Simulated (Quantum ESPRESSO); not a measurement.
Crystal: WAu.

```
W Au
1.0
     0.00000    2.74798    2.74798
     2.74798    0.00000    2.74798
     2.74798    2.74798    0.00000
W Au
1 1
Direct
  0.00000 0.00000 0.00000
  0.75000 0.75000 0.75000
```

The cell was built by a generator and needn't be a form met in nature.

Base run:

| Item | Value |
| --- | --- |
| Program | Quantum ESPRESSO 7.5 |
| Functional | vdW-DF3-opt1 |
| Potentials or basis | SPMS 1.0 PBE |
| Cutoff | 925 eV |
| Density cutoff | 3701 eV |
| k mesh | 8 × 8 × 8 |
| Occupations | fermi-dirac, width 0.2 eV |
| Spin | no spin polarisation |

Its results: band gap on the k mesh none (metal or under the smearing width); pressure 29.0 GPa.

Problem. The run is repeated on the same cell with these changes: functional from vdW-DF3-opt1 to PBEsol; potentials or basis from SPMS 1.0 PBE to PseudoDojo 0.4 SR PBEsol stringent; cutoff from 925 eV to 1034 eV; density cutoff from 3701 eV to 4136 eV. What comes out?

Solution. Band gap on the k mesh none (metal or under the smearing width); pressure 26.3 GPa.

Caveats: the potentials were made for another functional, which shifts forces and pressure (some runs); the pressure on the cell as given is tens of GPa (some runs); so large a pressure means that the cell lies far from this level's equilibrium, or that cutoff or potentials fall short (some runs).

Wall times with 2 atoms in the input: PBEsol single point, 20 s; vdW-DF3-opt1 single point, 69 s. They ran on one thread of AMD EPYC 9R45 (Zen 5). Launch command of the longer: `OMP_NUM_THREADS=1 pw.x -in pw.in > pw.out`. The times give a sense of scale, and aren't a controlled comparison. The hosts were shared with other jobs.
